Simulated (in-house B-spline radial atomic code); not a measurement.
**Og³⁵⁺: excited configurations in jj coupling**

How much energy does it take to promote electrons of Og³⁵⁺ to other shells? Each configuration is solved by itself and compared with the reference.

Program: in-house B-spline radial atomic code version 1. Level of theory: Dirac-Hartree-Fock, average of configuration, Fermi nucleus, basis-set limit. These are calculated values, not measurements, unless marked.

## Step 1: The atom as given

```
element       : oganesson (Z = 118)
charge        : +35
electrons     : 83
configuration : 1s2 2s2 2p6 3s2 3p6 3d10 4s2 4p6 4d10 4f14 5s2 5p6 5d10 5f-3 6s2
Hamiltonian   : Dirac-Coulomb
nucleus       : Fermi, rms radius 6.135 fm
```

In configurations, a minus sign after the shell means j = l − 1/2 and a plus sign j = l + 1/2; the count of electrons follows.

The configuration is taken from the isoelectronic series, and need not be the lowest at this charge.

Settings, as recorded:

```ini
Z = 118
electrons = 83.0
configuration = 1s2 2s2 2p6 3s2 3p6 3d10 4s2 4p6 4d10 4f14 5s2 5p6 5d10 5f-3 6s2
hamiltonian = dirac
method = hf
spin_polarised = False
nucleus = fermi
rms_radius = 6.1351936736526005
mass_number = 295
atomic_mass = 295.216178
speed_of_light = 137.035999084
```

The reference is known from an earlier run: -54257.158500 hartree in all. Up to eight levels, counted from the top:

```csv
orbital,occupation,energy (eV),<r> (bohr)
4f7/2,8,-2334.87,0.2330
5s1/2,2,-2065.51,0.4003
5p1/2,2,-1936.04,0.4035
5p3/2,4,-1591.43,0.4770
5d3/2,4,-1395.63,0.4880
5d5/2,6,-1337.53,0.5071
5f5/2,3,-1107.39,0.5238
6s1/2,2,-1080.44,0.6967
```

## Step 2: Run with 1s2 2s2 2p6 3s2 3p6 3d10 4s2 4p6 4d10 4f14 5s2 5p6 5d-3 5d+6 5f-4 6s2

Changes to the settings of step 1:

```diff
@@ -2,3 +2,3 @@
 electrons = 83.0
-configuration = 1s2 2s2 2p6 3s2 3p6 3d10 4s2 4p6 4d10 4f14 5s2 5p6 5d10 5f-3 6s2
+configuration = 1s2 2s2 2p6 3s2 3p6 3d10 4s2 4p6 4d10 4f14 5s2 5p6 5d-3 5d+6 5f-4 6s2
 hamiltonian = dirac
```

Main fields of the result record, rounded:

```text
{
  "status": "converged",
  "iterations": 9,
  "energy [hartree]": {"total": -54246.5416965, "kinetic": 83070.3261809, "nuclear": -152124.195296, "coulomb": 15509.0545078, "exact_exchange": -701.727089601},
  "breit [hartree]": {"gaunt": 109.5069, "retardation": -10.79986, "frequency_dependence": -3.192973},
  "qed [hartree]": {"uehling": -46.86249, "wichmann_kroll": 3.026402},
  "recoil [hartree]": 0.04417234,
  "orbitals [hartree, bohr; first row names the columns]": [
    ["name", "occ", "eps", "<r>"],
    ["1s1/2", 2.0, -8224.7989, 0.0088238],
    ["2s1/2", 2.0, -1758.2709, 0.036119],
    ["2p1/2", 2.0, -1721.177, 0.027433],
    ["2p3/2", 4.0, -1178.0163, 0.041966],
    ["3s1/2", 2.0, -510.39163, 0.096705],
    ["3p1/2", 2.0, -490.97206, 0.088753],
    ["3p3/2", 4.0, -357.34708, 0.11452],
    ["3d3/2", 4.0, -325.84926, 0.09743],
    ["3d5/2", 6.0, -304.73859, 0.10415],
    ["4s1/2", 2.0, -179.1504, 0.20726],
    ["4p1/2", 2.0, -169.20627, 0.2021],
    ["4p3/2", 4.0, -129.80831, 0.24695],
    ["4d3/2", 4.0, -114.11538, 0.23794],
    ["4d5/2", 6.0, -108.11174, 0.24888],
    ["4f5/2", 6.0, -87.805735, 0.22756],
    ["4f7/2", 8.0, -85.889073, 0.23296],
    ["5s1/2", 2.0, -75.939132, 0.4001],
    ["5p1/2", 2.0, -71.114897, 0.40317],
    ["5p3/2", 4.0, -58.51369, 0.47682],
    ["5d3/2", 3.0, -51.415916, 0.48743],
    ["5d5/2", 6.0, -49.196192, 0.50683],
    ["5f5/2", 4.0, -40.66149, 0.52371],
    ["6s1/2", 2.0, -39.725966, 0.69648]
  ],
  "sum_r [bohr^k]": {"-1": 1290.762, "1": 21.1418, "2": 8.849643},
  "energy_minus_base [hartree]": 10.6168036
}
```

Run time: 1.1 s. Hardware: 1 thread, shared host.

energy_minus_base is the energy less that of the reference run.

## Step 3: Run with 1s2 2s2 2p6 3s2 3p6 3d10 4s2 4p6 4d10 4f14 5s2 5p6 5d10 5f-1 5f+2 6s2

Changes to the settings of step 2:

```diff
@@ -2,3 +2,3 @@
 electrons = 83.0
-configuration = 1s2 2s2 2p6 3s2 3p6 3d10 4s2 4p6 4d10 4f14 5s2 5p6 5d-3 5d+6 5f-4 6s2
+configuration = 1s2 2s2 2p6 3s2 3p6 3d10 4s2 4p6 4d10 4f14 5s2 5p6 5d10 5f-1 5f+2 6s2
 hamiltonian = dirac
```

Main fields:

```text
{
  "status": "converged",
  "iterations": 9,
  "energy [hartree]": {"total": -54256.1503648, "kinetic": 83081.9254514, "nuclear": -152149.96329, "coulomb": 15514.2907834, "exact_exchange": -702.403309738},
  "breit [hartree]": {"gaunt": 109.5349, "retardation": -10.80653, "frequency_dependence": -3.193622},
  "qed [hartree]": {"uehling": -46.86159, "wichmann_kroll": 3.026348},
  "recoil [hartree]": 0.04417093,
  "orbitals [hartree, bohr; first row names the columns]": [
    ["name", "occ", "eps", "<r>"],
    ["1s1/2", 2.0, -8224.5752, 0.0088238],
    ["2s1/2", 2.0, -1758.0953, 0.03612],
    ["2p1/2", 2.0, -1720.995, 0.027434],
    ["2p3/2", 4.0, -1177.8513, 0.041968],
    ["3s1/2", 2.0, -510.32937, 0.096709],
    ["3p1/2", 2.0, -490.86778, 0.088753],
    ["3p3/2", 4.0, -357.3141, 0.11452],
    ["3d3/2", 4.0, -325.7165, 0.097413],
    ["3d5/2", 6.0, -304.72838, 0.10417],
    ["4s1/2", 2.0, -179.10729, 0.20725],
    ["4p1/2", 2.0, -169.16385, 0.20209],
    ["4p3/2", 4.0, -129.76397, 0.24698],
    ["4d3/2", 4.0, -114.08025, 0.23754],
    ["4d5/2", 6.0, -108.07361, 0.24895],
    ["4f5/2", 6.0, -87.672206, 0.22768],
    ["4f7/2", 8.0, -85.899021, 0.23291],
    ["5s1/2", 2.0, -75.936282, 0.40025],
    ["5p1/2", 2.0, -71.083372, 0.40322],
    ["5p3/2", 4.0, -58.561734, 0.47693],
    ["5d3/2", 4.0, -51.101423, 0.48792],
    ["5d5/2", 6.0, -49.312483, 0.50686],
    ["5f5/2", 1.0, -40.660791, 0.52372],
    ["5f7/2", 2.0, -40.195246, 0.53218],
    ["6s1/2", 2.0, -39.717751, 0.69655]
  ],
  "sum_r [bohr^k]": {"-1": 1290.98, "1": 21.12481, "2": 8.828003},
  "energy_minus_base [hartree]": 1.00813527
}
```

It took 1.1 s on 1 thread, shared host.

## Step 4: Configuration 1s2 2s2 2p6 3s2 3p6 3d10 4s2 4p6 4d10 4f14 5s2 5p6 5d10 5f-2 5f+1 6s2

Changes to the settings of step 3:

```diff
@@ -2,3 +2,3 @@
 electrons = 83.0
-configuration = 1s2 2s2 2p6 3s2 3p6 3d10 4s2 4p6 4d10 4f14 5s2 5p6 5d10 5f-1 5f+2 6s2
+configuration = 1s2 2s2 2p6 3s2 3p6 3d10 4s2 4p6 4d10 4f14 5s2 5p6 5d10 5f-2 5f+1 6s2
 hamiltonian = dirac
```

Main fields:

```text
{
  "status": "converged",
  "iterations": 9,
  "energy [hartree]": {"total": -54256.6304847, "kinetic": 83083.1820041, "nuclear": -152153.449053, "coulomb": 15516.1441928, "exact_exchange": -702.507628903},
  "breit [hartree]": {"gaunt": 109.5453, "retardation": -10.8065, "frequency_dependence": -3.193302},
  "qed [hartree]": {"uehling": -46.86141, "wichmann_kroll": 3.026336},
  "recoil [hartree]": 0.04417038,
  "orbitals [hartree, bohr; first row names the columns]": [
    ["name", "occ", "eps", "<r>"],
    ["1s1/2", 2.0, -8224.5443, 0.0088238],
    ["2s1/2", 2.0, -1758.0628, 0.03612],
    ["2p1/2", 2.0, -1720.9632, 0.027434],
    ["2p3/2", 4.0, -1177.8178, 0.041968],
    ["3s1/2", 2.0, -510.30057, 0.09671],
    ["3p1/2", 2.0, -490.8533, 0.088755],
    ["3p3/2", 4.0, -357.27703, 0.11452],
    ["3d3/2", 4.0, -325.72042, 0.097419],
    ["3d5/2", 6.0, -304.67689, 0.10417],
    ["4s1/2", 2.0, -179.08562, 0.20725],
    ["4p1/2", 2.0, -169.14984, 0.20209],
    ["4p3/2", 4.0, -129.74086, 0.24698],
    ["4d3/2", 4.0, -114.06907, 0.23758],
    ["4d5/2", 6.0, -108.04645, 0.24893],
    ["4f5/2", 6.0, -87.687306, 0.22766],
    ["4f7/2", 8.0, -85.852335, 0.23294],
    ["5s1/2", 2.0, -75.921466, 0.40027],
    ["5p1/2", 2.0, -71.116019, 0.40338],
    ["5p3/2", 4.0, -58.523119, 0.47697],
    ["5d3/2", 4.0, -51.195113, 0.48796],
    ["5d5/2", 6.0, -49.232996, 0.50699],
    ["5f5/2", 2.0, -40.678556, 0.52375],
    ["5f7/2", 1.0, -40.16488, 0.53235],
    ["6s1/2", 2.0, -39.71176, 0.69663]
  ],
  "sum_r [bohr^k]": {"-1": 1291.01, "1": 21.11836, "2": 8.820308},
  "energy_minus_base [hartree]": 0.528015437
}
```

It took 1.3 s on 1 thread, shared host.

## Step 5: Energies above the reference

| net move | configuration | energy above the reference (eV) | largest <r> (bohr) |
| --- | --- | --- | --- |
| 5f5/2 → 5f7/2 | 1s2 2s2 2p6 3s2 3p6 3d10 4s2 4p6 4d10 4f14 5s2 5p6 5d10 5f-2 5f+1 6s2 | 14.368 | 0.697 |
| 2×5f5/2 → 2×5f7/2 | 1s2 2s2 2p6 3s2 3p6 3d10 4s2 4p6 4d10 4f14 5s2 5p6 5d10 5f-1 5f+2 6s2 | 27.433 | 0.697 |
| 5d3/2 → 5f5/2 | 1s2 2s2 2p6 3s2 3p6 3d10 4s2 4p6 4d10 4f14 5s2 5p6 5d-3 5d+6 5f-4 6s2 | 288.90 | 0.696 |

What this shows: The lowest of them is 5f5/2 → 5f7/2 at 14.368 eV and the highest 5d3/2 → 5f5/2 at 288.90 eV. These are averages over configurations, without correlation, not spectroscopic levels.
